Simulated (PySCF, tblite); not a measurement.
# C₄H₇BrFGa: geometry, infrared bands and NMR shifts

What infrared bands and NMR shifts should C₄H₇BrFGa (`[F][Ga]([Br])[CH]1CCC1`) show?

Computed with tblite 0.8.0 and PySCF 2.14.0, with density-fitted response routines of our own, on a single molecule in the gas phase. Atoms are numbered from 0 throughout.

## Step 1: The molecule as given

14 atoms, charge 0, multiplicity 1; geometry from: force field or distance geometry start.

Bonds of the start (Å): F0–Ga1 1.97, Ga1–Br2 2.27, Ga1–C3 1.80, C3–C4 1.52, C4–C5 1.52, C5–C6 1.53, C6–C3 1.53, C3–H7 1.13, C4–H8 1.10, C4–H9 1.11, C5–H10 1.11, C5–H11 1.09, C6–H12 1.11, C6–H13 1.10.

## Step 2: Optimising the geometry with GFN2-xTB

The job: settings as JSON, then the geometry in Å.

```
{"job": {"kind": "relax", "xc": "GFN2-xTB", "basis": "xTB"}, "charge": 0, "multiplicity": 1}
F      2.064500     2.117700     0.377600
Ga     2.065100     0.350500    -0.500900
Br     4.302400     0.050300    -0.765300
C      0.446100    -0.245600     0.022100
C     -0.591100     0.789800    -0.384200
C     -1.605700    -0.214300     0.128100
C     -0.619100    -1.254900    -0.401700
H      0.469600    -0.257800     1.155400
H     -0.476900     1.682600     0.245600
H     -0.622200     0.976400    -1.473800
H     -1.578800    -0.258600     1.235400
H     -2.585800    -0.208400    -0.344400
H     -0.620900    -2.205100     0.174900
H     -0.647900    -1.323100    -1.496000
```

On the command line:

```console
OMP_NUM_THREADS=1 python probes_run.py task.json out
```

One launch serves the whole session: the jobs run in the order shown.

Standard output:

```text
step      E/eV     max force
  0    -604.16039    4.733
  1    -604.60352    1.704
  2    -604.79561    1.242
  3    -605.01339    1.032
  4    -605.06414    0.659
  5    -605.13146    0.622
  6    -605.16124    0.550
  7    -605.18956    0.534
  8    -605.21309    0.349
  9    -605.23071    0.405
 10    -605.24591    0.385
 11    -605.26296    0.438
 12    -605.28214    0.408
 13    -605.30004    0.408
 14    -605.31404    0.324
 15    -605.32520    0.291
 16    -605.33697    0.345
 17    -605.35347    0.340
 18    -605.37440    0.397
 19    -605.39523    0.366
 20    -605.41025    0.330
 21    -605.41884    0.267
 22    -605.42561    0.219
 23    -605.43401    0.252
 24    -605.44396    0.265
 25    -605.45563    0.352
 26    -605.46991    0.402
 27    -605.48727    0.324
 28    -605.50567    0.297
 29    -605.52137    0.262
 30    -605.53244    0.331
 31    -605.53884    0.375
 32    -605.54757    0.312
 33    -605.55641    0.236
 34    -605.56893    0.179
 35    -605.57340    0.214
 36    -605.58431    0.275
 37    -605.59259    0.193
 38    -605.59855    0.132
 39    -605.59930    0.135
 40    -605.60086    0.089
 41    -605.60136    0.075
 42    -605.60307    0.079
 43    -605.60374    0.066
 44    -605.60431    0.056
 45    -605.60455    0.047
 46    -605.60483    0.043
 47    -605.60522    0.068
 48    -605.60566    0.071
 49    -605.60591    0.033
 50    -605.60604    0.037
 51    -605.60614    0.031
 52    -605.60629    0.028
 53    -605.60641    0.023
 54    -605.60648    0.015
 55    -605.60652    0.016
 56    -605.60657    0.017
 57    -605.60664    0.018
 58    -605.60673    0.021
 59    -605.60681    0.021
 60    -605.60689    0.024
 61    -605.60698    0.026
 62    -605.60709    0.025
 63    -605.60723    0.030
 64    -605.60735    0.034
 65    -605.60745    0.032
 66    -605.60755    0.027
 67    -605.60768    0.030
 68    -605.60785    0.039
 69    -605.60803    0.047
 70    -605.60818    0.036
 71    -605.60828    0.022
 72    -605.60837    0.027
 73    -605.60845    0.026
 74    -605.60853    0.031
 75    -605.60859    0.017
 76    -605.60864    0.015
 77    -605.60867    0.017
 78    -605.60874    0.026
 79    -605.60884    0.031
 80    -605.60899    0.036
 81    -605.60917    0.036
 82    -605.60933    0.030
 83    -605.60944    0.024
 84    -605.60954    0.023
 85    -605.60966    0.030
 86    -605.60987    0.041
 87    -605.61016    0.049
 88    -605.61051    0.047
 89    -605.61084    0.043
 90    -605.61111    0.048
 91    -605.61146    0.048
 92    -605.61182    0.047
 93    -605.61251    0.059
 94    -605.61287    0.074
 95    -605.61351    0.077
 96    -605.61565    0.145
 97    -605.61706    0.118
 98    -605.61863    0.067
 99    -605.61923    0.075
100    -605.61973    0.077
101    -605.62023    0.064
102    -605.62076    0.047
103    -605.62137    0.047
104    -605.62197    0.042
105    -605.62226    0.089
106    -605.62314    0.064
107    -605.62386    0.053
108    -605.62494    0.132
109    -605.62584    0.059
110    -605.62677    0.094
111    -605.62604    0.255
112    -605.62835    0.074
113    -605.62939    0.081
114    -605.63180    0.204
115    -605.63437    0.141
116    -605.63808    0.225
117    -605.64391    0.147
118    -605.64705    0.213
119    -605.65115    0.118
120    -605.65374    0.171
121    -605.64306    0.466
122    -605.65580    0.080
123    -605.65532    0.136
124    -605.65686    0.046
125    -605.65712    0.043
126    -605.65732    0.034
127    -605.65763    0.030
128    -605.65771    0.035
129    -605.65781    0.026
130    -605.65786    0.014
131    -605.65788    0.012
132    -605.65790    0.010
133    -605.65792    0.010
```

Along the way: (not every step is listed)

| step | energy from step 0 (eV) | largest force (eV/Å) |
| --- | --- | --- |
| 0 | 0.0000 | 4.7331 |
| 1 | -0.4431 | 1.7040 |
| 2 | -0.6352 | 1.2415 |
| 3 | -0.8530 | 1.0324 |
| 4 | -0.9037 | 0.6590 |
| 5 | -0.9711 | 0.6225 |
| 6 | -1.0009 | 0.5501 |
| 7 | -1.0292 | 0.5340 |
| 8 | -1.0527 | 0.3494 |
| 20 | -1.2499 | 0.3302 |
| 32 | -1.3872 | 0.3115 |
| 44 | -1.4439 | 0.0564 |
| 56 | -1.4462 | 0.0169 |
| 68 | -1.4475 | 0.0388 |
| 80 | -1.4486 | 0.0361 |
| 92 | -1.4514 | 0.0469 |
| 104 | -1.4616 | 0.0425 |
| 116 | -1.4777 | 0.2255 |
| 128 | -1.4973 | 0.0353 |
| 129 | -1.4974 | 0.0257 |
| 130 | -1.4975 | 0.0137 |
| 131 | -1.4975 | 0.0116 |
| 132 | -1.4975 | 0.0100 |
| 133 | -1.4975 | 0.0100 |

Distances of close pairs at the start and the end, largest changes first:

| bond | before (Å) | after (Å) | change (Å) |
| --- | --- | --- | --- |
| Ga1–C3 | 1.803 | 2.076 | +0.273 |
| F0–Ga1 | 1.974 | 1.771 | -0.202 |
| C3–H7 | 1.134 | 1.092 | -0.041 |
| Ga1–Br2 | 2.273 | 2.312 | +0.039 |
| C6–H12 | 1.111 | 1.090 | -0.022 |
| C5–H10 | 1.109 | 1.088 | -0.020 |
| C4–C5 | 1.517 | 1.535 | +0.019 |
| C3–C4 | 1.521 | 1.533 | +0.013 |

The end geometry stands in the next job.

## Step 3: Vibrational analysis with GFN2-xTB

The job: settings as JSON, then the geometry in Å.

```
{"job": {"kind": "ir", "xc": "GFN2-xTB", "basis": "xTB"}, "charge": 0, "multiplicity": 1}
F      3.651797     0.951287     0.759248
Ga     2.223410     0.598359    -0.227093
Br     2.634644     0.664910    -2.501506
C      0.313527     0.175217     0.468267
C     -0.830097     0.865744    -0.284620
C     -1.597686    -0.463530    -0.248901
C     -0.286779    -1.187526     0.090816
H      0.292797     0.360513     1.544454
H     -1.284853     1.723868     0.209052
H     -0.565269     1.140077    -1.309464
H     -2.317570    -0.505284     0.566183
H     -2.081591    -0.761186    -1.176263
H     -0.318080    -1.934515     0.883441
H      0.165071    -1.628406    -0.800758
```

Standard output:

```text
mode    cm-1     km/mol
  1      20.8      0.36
  2      34.1      2.16
  3      70.3     12.96
  4     104.4     21.88
  5     128.0      1.65
  6     200.0      9.44
  7     216.2      2.62
  8     274.9     21.39
  9     426.9     84.82
 10     449.9     65.50
 11     703.4      2.76
 12     806.1      3.35
 13     831.3     10.36
 14     954.5      3.86
 15     972.1      1.51
 16    1015.1     32.00
 17    1023.9      0.07
 18    1050.5      2.60
 19    1092.1      4.84
 20    1159.1     42.62
 21    1169.8      0.73
 22    1193.9     16.12
 23    1205.6      1.92
 24    1246.2      4.24
 25    1253.0      1.78
 26    1255.3     13.03
 27    1455.0      2.35
 28    1459.7      1.34
 29    1481.0      0.34
 30    2926.3     17.08
 31    2943.4     15.05
 32    2954.7     17.21
 33    2993.6      5.21
 34    2995.4     40.68
 35    3018.3     40.42
 36    3019.8     30.71
```

Which atoms move in the most intense modes:

| cm⁻¹ | km/mol | atoms |
| --- | --- | --- |
| 104 | 21.9 | F0 73 %, Br2 12 % |
| 427 | 84.8 | C3 33 %, F0 30 %, Ga1 17 % |
| 450 | 65.5 | F0 45 %, Ga1 22 %, C3 19 % |
| 1015 | 32.0 | H7 31 %, C3 17 % |
| 1159 | 42.6 | H7 31 %, C3 12 %, C4 11 %, C5 10 % |
| 2995 | 40.7 | H8 62 %, H12 30 % |
| 3018 | 40.4 | H10 59 %, H11 24 % |
| 3020 | 30.7 | H11 67 %, H10 28 % |

## Step 4: Nuclear shieldings: PBE0/pcSseg-1

Same as in step 3 but for these lines:

```diff
@@ -1,2 +1,2 @@
-{"job": {"kind": "ir", "xc": "GFN2-xTB", "basis": "xTB"}, "charge": 0, "multiplicity": 1}
+{"job": {"kind": "nmr", "xc": "PBE0", "basis": "pcSseg-1"}, "charge": 0, "multiplicity": 1}
 F      3.651797     0.951287     0.759248
```

Method: GIAO PBE0/pcSseg-1 NMR shielding, non-relativistic, gas phase.

Standard output:

```text
coarse grid: 58072 points
cycle   1  E = -4754.0581113228  dE = -1.112e+00  |g| = 1.360e+00  |ddm| = 3.654e+00
cycle   2  E = -4753.7159894972  dE =  3.421e-01  |g| = 1.932e+00  |ddm| = 1.812e+00
cycle   3  E = -4754.2071119909  dE = -4.911e-01  |g| = 3.920e-01  |ddm| = 1.335e+00
cycle   4  E = -4754.2277924927  dE = -2.068e-02  |g| = 1.354e-01  |ddm| = 2.652e-01
cycle   5  E = -4754.2300927699  dE = -2.300e-03  |g| = 3.061e-02  |ddm| = 1.056e-01
cycle   6  E = -4754.2302363296  dE = -1.436e-04  |g| = 8.525e-03  |ddm| = 3.233e-02
cycle   7  E = -4754.2302522711  dE = -1.594e-05  |g| = 2.537e-03  |ddm| = 9.146e-03
cycle   8  E = -4754.2302534386  dE = -1.168e-06  |g| = 5.680e-04  |ddm| = 2.447e-03
final grid: 120408 points
cycle   9  E = -4754.2303600279  dE = -6.108e-08  |g| = 7.950e-04  |ddm| = 2.130e-03
cycle  10  E = -4754.2303599058  dE =  1.221e-07  |g| = 1.129e-03  |ddm| = 1.696e-03
cycle  11  E = -4754.2303601307  dE = -2.249e-07  |g| = 1.406e-04  |ddm| = 9.950e-04
cycle  12  E = -4754.2303601338  dE = -3.060e-09  |g| = 1.378e-05  |ddm| = 9.905e-05
cycle  13  E = -4754.2303601338  dE = -2.001e-11  |g| = 7.359e-06  |ddm| = 1.433e-05
converged SCF energy = -4754.2303601338

GIAO shielding tensors (ppm)
atom      isotropic    diamagn.    paramagn.     s11        s22        s33       span
  0 F      274.881     475.686    -200.805    130.283    332.217    362.142    231.858
  1 Ga    1446.884    2637.636   -1190.752   1229.818   1386.497   1724.338    494.521
  2 Br    2605.643    3126.207    -520.565   2157.919   2712.970   2946.039    788.120
  3 C      144.661     253.204    -108.543    109.785    152.106    172.093     62.308
  4 C      158.160     248.175     -90.015    138.220    156.475    179.786     41.566
  5 C      157.908     250.385     -92.476    134.490    163.751    175.483     40.993
  6 C      158.185     247.739     -89.554    137.616    157.110    179.830     42.214
  7 H       28.383      31.850      -3.467     24.792     28.425     31.931      7.139
  8 H       29.476      30.104      -0.628     25.702     26.704     36.023     10.321
  9 H       28.702      30.749      -2.047     24.408     30.310     31.388      6.980
 10 H       29.060      30.236      -1.176     26.023     26.652     34.504      8.481
 11 H       29.318      29.730      -0.411     25.378     26.330     36.247     10.869
 12 H       29.404      30.018      -0.615     25.680     26.503     36.028     10.348
 13 H       28.859      30.613      -1.754     24.903     30.107     31.568      6.665
```

Wall time 70 s (1 thread of Arm Neoverse N1, shared host); peak memory 1 GiB.

Shifts follow as δ = σ(reference) − σ, with reference shieldings (ppm) from runs at the same level and on the same kind of geometry: 1H TMS 31.72, 13C TMS 186.9, 19F CFCl3 170.9, 79Br HBr 2622. The references are single molecules in the gas phase, so shifts against H2O, NH3, PH3, H3PO4 or CFCl3 are not on the usual liquid scales and can be off by tens of ppm. Atoms listed in one row are averaged.

| atoms | environment | σ (ppm) | δ (ppm) |
| --- | --- | --- | --- |
| C3 | sp3 CH bonded to Ga | 144.7 | 42.3 |
| C5 | sp3 CH2 in a ring | 157.9 | 29.0 |
| C4, C6 | sp3 CH2 in a ring | 158.2 | 28.8 |
| H7 | hydrogen on an sp3 CH bonded to Ga | 28.38 | 3.33 |
| H9, H13 | hydrogen on an sp3 CH2 in a ring | 28.78 | 2.94 |
| H10 | hydrogen on an sp3 CH2 in a ring | 29.06 | 2.66 |
| H11 | hydrogen on an sp3 CH2 in a ring | 29.32 | 2.40 |
| H8, H12 | hydrogen on an sp3 CH2 in a ring | 29.44 | 2.28 |
| F0 | fluorine bonded to Ga | 274.9 | -103.9 |
| Ga1 | Ga bonded to C, Br, F | 1447 | – |
| Br2 | bromine bonded to Ga | 2606 | 16 |

Charges from the same density, by scheme (e):

| atoms | Mulliken | IAO | Hirshfeld | ESP fit |
| --- | --- | --- | --- | --- |
| F0 | -0.49 | -0.52 | -0.31 | -0.40 |
| Ga1 | 1.17 | 0.90 | 0.53 | 0.65 |
| Br2 | -0.42 | -0.26 | -0.18 | -0.23 |
| C3 | -0.64 | -0.35 | -0.11 | -0.16 |
| C4, C6 | -0.15 | -0.25 | -0.07 | 0.09 |
| C5 | -0.22 | -0.26 | -0.06 | -0.25 |

Mayer bond orders: F0–Ga1 0.84, Ga1–Br2 0.86, Ga1–C3 0.82, C3–C4 0.98, C4–C5 1.03, C5–C6 1.03, C6–C3 0.98.

Ring of atoms C3, C4, C5, C6: NICS(0) 1.4, NICS(1) 0.2, NICS(1)zz 5.1 ppm (means of both faces).

## Step 5: What came out

```
                                                               quantity                             value
                              strongest single infrared mode (GFN2-xTB)               427 cm⁻¹, 85 km/mol
                                           zero-point energy (GFN2-xTB)                     63.0 kcal/mol
13C shifts against TMS (PBE0/pcSseg-1, means over atoms taken as alike)              42.3, 29.0, 28.8 ppm
 1H shifts against TMS (PBE0/pcSseg-1, means over atoms taken as alike)  3.33, 2.94, 2.66, 2.40, 2.28 ppm
                               19F shifts against CFCl3 (PBE0/pcSseg-1)                        -103.9 ppm
                                79Br shifts against HBr (PBE0/pcSseg-1)                            16 ppm
                                       shieldings of Ga (PBE0/pcSseg-1)                    Ga1 1446.9 ppm
```

Relaxing lowered the energy by 1.498 eV in 133 steps; the close pair that moved most is Ga1–C3, from 1.803 to 2.076 Å. All 36 modes are real, so the xTB geometry is a minimum. The strongest single mode, at 427 cm⁻¹, is carried by C3, F0, Ga1. Unscaled tight-binding wavenumbers are off by several per cent, some by more. Its intensities can rank the bands wrongly. At PBE0/pcSseg-1: The widest tensor belongs to Br2: span 788 ppm, with a paramagnetic part of -521 ppm. Spin-orbit coupling is left out, which matters for shieldings and couplings at and beside the heavy atoms.
